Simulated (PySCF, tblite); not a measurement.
# Ga₃H₈N₃OSi, a small molecule taken as a stand-in for a surface group (gallium nitride ring): infrared bands, NMR shifts and electronic excitations

Wanted: the infrared bands, NMR shifts and electronic excitations for `O[SiH2][Ga]1[NH][GaH][NH][GaH][NH]1`.

Programs: tblite 0.8.0 and PySCF 2.14.0. All values are calculated, for the isolated system unless a continuum is named. Atoms count from 0, parts from 1.

## (1) Starting point

16 atoms, charge 0, multiplicity 1; geometry: distance geometry start.

## (2) Geometry optimisation with GFN2-xTB

Job settings and geometry (Å):

```
{"job": {"kind": "relax", "xc": "GFN2-xTB", "basis": "xTB"}, "charge": 0, "multiplicity": 1}
N      1.465402    -0.217808     0.136680
Ga     1.119768    -0.049806     2.050713
N      0.173620     1.550475     2.582504
Ga    -0.556018     2.635176     1.140447
N     -1.159592     1.672801    -0.401184
Ga     0.019365     0.263616    -1.038637
Si    -1.021087    -1.511300    -2.151584
O     -2.777663    -1.310640    -2.086275
H      2.386616     0.029291    -0.170505
H      0.719334    -1.326037     2.778793
H     -0.374801     1.491895     3.434431
H     -1.429109     3.824338     1.579076
H     -1.611732     2.237796    -1.133227
H     -0.657735    -2.729456    -1.512601
H     -0.605969    -1.522919    -3.496886
H     -3.411096    -1.899684    -1.622979
```

Level: GFN2-xTB geometry optimisation, gas phase.

The run is started by

```bash
$ OMP_NUM_THREADS=1 python cluster_run.py task.json out
```

This one command runs all jobs of the session in turn.

Output:

```text
step      E/eV     max force
  0    -605.80543    3.311
  1    -606.15696    1.677
  2    -606.35164    2.043
  3    -606.41700    0.841
  4    -606.51444    0.709
  5    -606.58530    0.783
  6    -606.62726    0.605
  7    -606.67155    0.347
  8    -606.68531    0.338
  9    -606.69743    0.322
 10    -606.71375    0.375
 11    -606.72934    0.316
 12    -606.74084    0.240
 13    -606.74869    0.203
 14    -606.75547    0.211
 15    -606.76432    0.294
 16    -606.77522    0.293
 17    -606.78430    0.233
 18    -606.79081    0.187
 19    -606.79821    0.241
 20    -606.80886    0.305
 21    -606.82143    0.296
 22    -606.82668    0.623
 23    -606.83248    0.408
 24    -606.84060    0.256
 25    -606.84506    0.151
 26    -606.85111    0.260
 27    -606.85739    0.334
 28    -606.86458    0.253
 29    -606.87105    0.174
 30    -606.87608    0.176
 31    -606.88226    0.187
 32    -606.88811    0.216
 33    -606.89199    0.154
 34    -606.89471    0.254
 35    -606.89664    0.169
 36    -606.89807    0.102
 37    -606.89971    0.092
 38    -606.90126    0.086
 39    -606.90239    0.095
 40    -606.90316    0.106
 41    -606.90408    0.131
 42    -606.90533    0.111
 43    -606.90694    0.143
 44    -606.90867    0.163
 45    -606.91034    0.123
 46    -606.91186    0.103
 47    -606.91301    0.091
 48    -606.91432    0.098
 49    -606.91603    0.139
 50    -606.91836    0.144
 51    -606.92091    0.153
 52    -606.92284    0.098
 53    -606.92403    0.104
 54    -606.92525    0.132
 55    -606.92728    0.170
 56    -606.93067    0.253
 57    -606.93550    0.273
 58    -606.94058    0.304
 59    -606.94463    0.138
 60    -606.94742    0.126
 61    -606.94980    0.166
 62    -606.95265    0.143
 63    -606.95581    0.172
 64    -606.95944    0.216
 65    -606.96348    0.208
 66    -606.96744    0.188
 67    -606.96968    0.144
 68    -606.97143    0.119
 69    -606.97297    0.135
 70    -606.97688    0.138
 71    -606.98062    0.168
 72    -606.98769    0.218
 73    -606.99466    0.231
 74    -606.99479    0.537
 75    -607.00316    0.151
 76    -607.00572    0.140
 77    -607.01233    0.264
 78    -607.01614    0.192
 79    -607.02161    0.170
 80    -607.02668    0.168
 81    -607.02946    0.174
 82    -607.03260    0.150
 83    -607.03660    0.193
 84    -607.03973    0.382
 85    -607.04283    0.167
 86    -607.04543    0.125
 87    -607.04787    0.191
 88    -607.04908    0.171
 89    -607.05162    0.140
 90    -607.05412    0.104
 91    -607.05665    0.093
 92    -607.05815    0.100
 93    -607.05912    0.065
 94    -607.05946    0.139
 95    -607.06015    0.092
 96    -607.06054    0.052
 97    -607.06087    0.031
 98    -607.06114    0.039
 99    -607.06154    0.051
100    -607.06213    0.059
101    -607.06287    0.066
102    -607.06359    0.072
103    -607.06427    0.067
104    -607.06502    0.076
105    -607.06592    0.083
106    -607.06689    0.072
107    -607.06771    0.069
108    -607.06826    0.048
109    -607.06872    0.045
110    -607.06930    0.057
111    -607.07010    0.090
112    -607.07105    0.105
113    -607.07202    0.092
114    -607.07298    0.087
115    -607.07395    0.101
116    -607.07497    0.120
117    -607.07619    0.128
118    -607.07779    0.129
119    -607.08018    0.151
120    -607.08352    0.151
121    -607.08682    0.176
122    -607.08923    0.143
123    -607.09173    0.122
124    -607.09438    0.153
125    -607.09635    0.160
126    -607.09907    0.113
127    -607.10135    0.195
128    -607.10512    0.179
129    -607.10714    0.131
130    -607.10890    0.119
131    -607.10996    0.157
132    -607.11107    0.068
133    -607.11181    0.087
134    -607.11302    0.085
135    -607.11449    0.099
136    -607.11535    0.062
137    -607.11582    0.056
138    -607.11613    0.037
139    -607.11649    0.074
140    -607.11678    0.053
141    -607.11709    0.041
142    -607.11731    0.039
143    -607.11755    0.044
144    -607.11774    0.026
145    -607.11791    0.028
146    -607.11811    0.026
147    -607.11829    0.030
148    -607.11842    0.025
149    -607.11851    0.028
150    -607.11859    0.031
151    -607.11869    0.035
152    -607.11884    0.041
153    -607.11899    0.039
154    -607.11909    0.025
155    -607.11916    0.018
156    -607.11922    0.021
157    -607.11926    0.021
158    -607.11930    0.018
159    -607.11934    0.012
160    -607.11938    0.016
161    -607.11942    0.021
162    -607.11948    0.021
163    -607.11954    0.018
164    -607.11959    0.017
165    -607.11964    0.016
166    -607.11969    0.018
167    -607.11975    0.027
168    -607.11985    0.031
169    -607.11997    0.028
170    -607.12006    0.023
171    -607.12012    0.015
172    -607.12016    0.017
173    -607.12020    0.020
174    -607.12026    0.019
175    -607.12032    0.016
176    -607.12037    0.019
177    -607.12042    0.019
178    -607.12049    0.026
179    -607.12057    0.029
180    -607.12064    0.025
181    -607.12070    0.018
182    -607.12075    0.017
183    -607.12078    0.015
184    -607.12082    0.016
185    -607.12086    0.017
186    -607.12090    0.016
187    -607.12093    0.012
188    -607.12095    0.012
189    -607.12096    0.011
190    -607.12098    0.013
191    -607.12101    0.015
192    -607.12103    0.011
193    -607.12106    0.011
194    -607.12107    0.008
```

Relaxation path:

```csv
step,energy from step 0 (eV),largest force (eV/Å)
0,0.0000,3.3103
8,-0.8799,0.3383
16,-0.9698,0.2927
24,-1.0352,0.2556
32,-1.0827,0.2166
40,-1.0977,0.1058
48,-1.1089,0.0988
56,-1.1252,0.2525
64,-1.1540,0.2164
72,-1.1823,0.2181
80,-1.2213,0.1689
88,-1.2437,0.1712
96,-1.2551,0.0519
104,-1.2596,0.0758
112,-1.2656,0.1055
120,-1.2781,0.1516
128,-1.2997,0.1788
136,-1.3099,0.0617
144,-1.3123,0.0263
152,-1.3134,0.0412
160,-1.3139,0.0163
168,-1.3144,0.0309
176,-1.3149,0.0188
184,-1.3154,0.0161
192,-1.3156,0.0116
194,-1.3156,0.0073
```

Distances of close pairs at the start and the end, largest changes first:

```csv
bond,before (Å),after (Å),change (Å)
Si6–O7,1.769,1.636,-0.133
N0–Ga1,1.952,1.832,-0.120
N2–Ga3,1.946,1.838,-0.108
Ga1–N2,1.934,1.839,-0.094
Ga3–N4,1.915,1.835,-0.080
N4–Ga5,1.945,1.869,-0.075
Si6–H14,1.408,1.476,+0.068
Si6–H13,1.423,1.476,+0.053
```

## (3) Infrared spectrum: GFN2-xTB

Job settings and geometry (Å):

```
{"job": {"kind": "ir", "xc": "GFN2-xTB", "basis": "xTB"}, "charge": 0, "multiplicity": 1}
N      1.362357    -0.845262     0.675919
Ga     1.849955     0.154851     2.131923
N      0.877747     1.682104     2.457283
Ga    -0.548324     2.185172     1.411805
N     -0.940681     1.125525    -0.034013
Ga    -0.030339    -0.434074    -0.517029
Si    -0.494446    -1.759262    -2.439590
O     -2.015773    -1.160422    -2.503983
H      1.907943    -1.689228     0.504370
H      3.019120    -0.232049     3.077034
H      1.124347     2.257349     3.259787
H     -1.358336     3.465587     1.754306
H     -1.753592     1.383162    -0.592177
H     -0.557267    -3.227022    -2.297388
H      0.202210    -1.487357    -3.711587
H     -2.644922    -1.419073    -3.176659
```

With the program's defaults for keys left out, this is: GFN2-xTB harmonic vibrations, gas phase.

Output:

```text
mode    cm-1     km/mol
  1      14.1      0.02
  2      25.6      0.65
  3      40.1      0.12
  4      75.9      0.06
  5      77.4      0.58
  6     105.2      2.87
  7     120.5     19.97
  8     130.1      9.89
  9     136.6      7.31
 10     192.6      0.60
 11     266.8    137.52
 12     286.0     25.31
 13     289.8    131.95
 14     303.8      0.04
 15     333.9     26.93
 16     340.7     11.12
 17     358.9     31.89
 18     421.3     77.79
 19     425.4     43.57
 20     433.0     32.00
 21     456.8      0.37
 22     531.7    158.41
 23     576.5     75.51
 24     588.1    479.36
 25     622.4    113.42
 26     632.1    690.41
 27     649.1     80.63
 28     678.3    147.70
 29     807.9    257.96
 30     848.6    263.76
 31     852.2    130.41
 32     865.0     11.82
 33     899.7     40.76
 34     903.1     66.24
 35    1654.4    757.27
 36    1659.0    598.95
 37    2120.1    380.51
 38    2138.0    180.43
 39    3272.7     10.62
 40    3278.6     10.17
 41    3296.4      8.68
 42    3600.5      5.85
```

The strongest bands and the atoms that carry them:

```csv
cm⁻¹,km/mol,atoms
588,479.4,"H9 37 %, H11 35 %, N2 13 %"
632,690.4,"N0 44 %, N4 21 %"
849,263.8,"O7 52 %, Si6 22 %"
1654,757.3,H11 96 %
1659,599.0,H9 96 %
2120,380.5,"H13 56 %, H14 40 %"
```

## (4) Shielding tensors: PBE0/pcSseg-1

Same as in step 3 but for these lines:

```diff
@@ -1,2 +1,2 @@
-{"job": {"kind": "ir", "xc": "GFN2-xTB", "basis": "xTB"}, "charge": 0, "multiplicity": 1}
+{"job": {"kind": "nmr", "xc": "PBE0", "basis": "pcSseg-1"}, "charge": 0, "multiplicity": 1}
 N      1.362357    -0.845262     0.675919
```

Level: GIAO PBE0/pcSseg-1 NMR shielding, non-relativistic, gas phase.

Output:

```text
coarse grid: 68976 points
cycle   1  E = -6306.3196150064  dE = -8.805e-01  |g| = 1.928e+00  |ddm| = 4.321e+00
cycle   2  E = -6305.5654045970  dE =  7.542e-01  |g| = 2.721e+00  |ddm| = 2.649e+00
cycle   3  E = -6306.6829336690  dE = -1.118e+00  |g| = 4.204e-01  |ddm| = 2.019e+00
cycle   4  E = -6306.7197005729  dE = -3.677e-02  |g| = 1.225e-01  |ddm| = 3.505e-01
cycle   5  E = -6306.7216234614  dE = -1.923e-03  |g| = 3.055e-02  |ddm| = 9.159e-02
cycle   6  E = -6306.7217880154  dE = -1.646e-04  |g| = 1.140e-02  |ddm| = 2.786e-02
cycle   7  E = -6306.7218086775  dE = -2.066e-05  |g| = 3.048e-03  |ddm| = 8.615e-03
cycle   8  E = -6306.7218104864  dE = -1.809e-06  |g| = 1.197e-03  |ddm| = 2.777e-03
final grid: 138960 points
cycle   9  E = -6306.7217706252  dE =  6.584e-07  |g| = 2.183e-03  |ddm| = 2.735e-03
cycle  10  E = -6306.7217677803  dE =  2.845e-06  |g| = 4.214e-03  |ddm| = 4.298e-03
cycle  11  E = -6306.7217716260  dE = -3.846e-06  |g| = 2.328e-04  |ddm| = 2.863e-03
cycle  12  E = -6306.7217716359  dE = -9.853e-09  |g| = 2.329e-05  |ddm| = 1.656e-04
cycle  13  E = -6306.7217716360  dE = -1.028e-10  |g| = 8.086e-06  |ddm| = 2.280e-05
converged SCF energy = -6306.7217716360

GIAO shielding tensors (ppm)
atom      isotropic    diamagn.    paramagn.     s11        s22        s33       span
  0 N      158.323     330.370    -172.048     18.220    224.889    231.858    213.638
  1 Ga    1329.861    2640.677   -1310.816   1222.003   1331.804   1435.776    213.773
  2 N      172.717     328.870    -156.154     51.923    229.170    237.057    185.133
  3 Ga    1330.567    2640.862   -1310.295   1215.541   1335.811   1440.348    224.807
  4 N      169.158     332.041    -162.882     42.126    222.506    242.843    200.718
  5 Ga    1345.225    2644.085   -1298.859   1280.478   1356.817   1398.382    117.904
  6 Si     372.709     878.336    -505.627    297.293    343.568    477.267    179.974
  7 O      342.532     387.965     -45.433    273.338    357.447    396.811    123.474
  8 H       27.920      32.321      -4.401     21.622     27.360     34.777     13.155
  9 H       26.062      27.513      -1.451     19.245     20.080     38.861     19.616
 10 H       27.955      27.828       0.127     21.463     25.968     36.433     14.971
 11 H       25.976      27.672      -1.696     19.129     20.050     38.750     19.621
 12 H       27.413      32.903      -5.490     19.891     27.191     35.156     15.265
 13 H       25.944      27.489      -1.545     22.227     24.939     30.665      8.437
 14 H       25.950      27.336      -1.386     22.295     24.750     30.804      8.509
 15 H       31.476      28.904       2.572     22.191     25.289     46.948     24.757
```

Run time: 2.7 min. Hardware: 1 thread of Arm Neoverse N1, shared host; peak memory 1.2 GiB.

The references, computed at this level on geometries of the same kind, shield at (ppm): 1H TMS 31.72, 29Si TMS 349.2, 15N NH3 267.7, 17O H2O 336.1. Their shielding less the atom's gives the shift. The references are single molecules in the gas phase, so shifts against H2O, NH3, PH3, H3PO4 or CFCl3 are not on the usual liquid scales and can be off by tens of ppm.

```csv
atoms,environment,σ (ppm),δ (ppm)
H13,"hydrogen on a silicon bonded to Ga, O",25.94,5.77
H14,"hydrogen on a silicon bonded to Ga, O",25.95,5.77
H11,hydrogen on a Ga bonded to 2 N,25.98,5.74
H9,hydrogen on a Ga bonded to 2 N,26.06,5.65
H12,hydrogen on a nitrogen bonded to 2 Ga,27.41,4.30
H8,hydrogen on a nitrogen bonded to 2 Ga,27.92,3.80
H10,hydrogen on a nitrogen bonded to 2 Ga,27.95,3.76
H15,hydrogen on an oxygen bonded to Si,31.48,0.24
N0,"nitrogen bonded to 2 Ga, H",158.3,109.4
N4,"nitrogen bonded to 2 Ga, H",169.2,98.6
N2,"nitrogen bonded to 2 Ga, H",172.7,95.0
Ga1,"Ga bonded to 2 N, H",1330,–
Ga3,"Ga bonded to 2 N, H",1331,–
Ga5,"Ga bonded to 2 N, Si",1345,–
Si6,"silicon bonded to Ga, O, 2 H",372.7,-23.6
O7,"oxygen bonded to Si, H",342.5,-6.5
```

Charges from the same density, by scheme (e):

```csv
atoms,Mulliken,IAO,Hirshfeld,ESP fit
N0,-0.99,-0.83,-0.41,-0.99
Ga1,0.85,0.71,0.43,0.91
N2,-0.98,-0.84,-0.41,-0.96
Ga3,0.86,0.72,0.44,0.87
N4,-0.99,-0.82,-0.40,-0.88
Ga5,0.68,0.62,0.39,0.75
Si6,0.69,0.66,0.27,0.27
O7,-0.57,-0.79,-0.31,-0.68
```

Mayer bond orders: N0–Ga1 0.91, Ga1–N2 0.89, N2–Ga3 0.90, Ga3–N4 0.89, N4–Ga5 0.89, Ga5–Si6 0.89, Si6–O7 0.97, Ga5–N0 0.86.

Ring of atoms N0, Ga1, N2, Ga3, N4, Ga5: NICS(0) -1.6, NICS(1) -1.2, NICS(1)zz 5.1 ppm (means of both faces).

The fields below are evaluated on a grid from the run's orbitals.

Frontier orbitals at PBE0/pcSseg-1, with the share of their density that lies nearest to each atom:

```csv
orbital,energy (eV),lies on
HOMO,-6.93,N0 46 %; N2 32 %
LUMO,-0.80,Ga5 36 %; Si6 14 %; H14 11 %
```

ELF in a plane through or near 13 of the atoms.

Ten even steps from '0' (0.00) to '9' (1.00):
```
0000000000000000000000000000
0000000000000000000000000000
0000000000000000036751000000
0000000000000000199999100000
0000000000003300199999400000
0000000000069961224898100000
0000663463048976166231000000
0002897885004628167221000000
0000567472023886311676881000
0000027742514221016629994000
0000011435834611015877871000
0000254226922166512232000000
0000489946622752836612000000
0000489931101785714259840000
0000146400003997223899980000
0000000000002994005999960000
0000000000000000003899500000
0000000000000000000010000000
0000000000000000000000000000
0000000000000000000000000000
```
The map spans 13.4 Å across and 11.4 Å up, centred on the molecule. Atoms in the plane (x, y in Å): N0 (0.6, -1.6), Ga1 (2.4, -1.5), N2 (3.1, 0.2), Ga3 (2.0, 1.7), N4 (0.2, 1.4), Ga5 (-0.6, -0.2), Si6 (-3.0, -0.5), O7 (-3.2, 1.0), H8 (0.2, -2.6), H9 (3.3, -2.7), H10 (4.1, 0.3), H11 (2.7, 3.1), H12 (-0.4, 2.3).

On the surface of density 0.002 e/bohr³ the electrostatic potential runs from -0.91 V near O7 to 2.22 V near H15.

(Continued in part 2 of 2.)
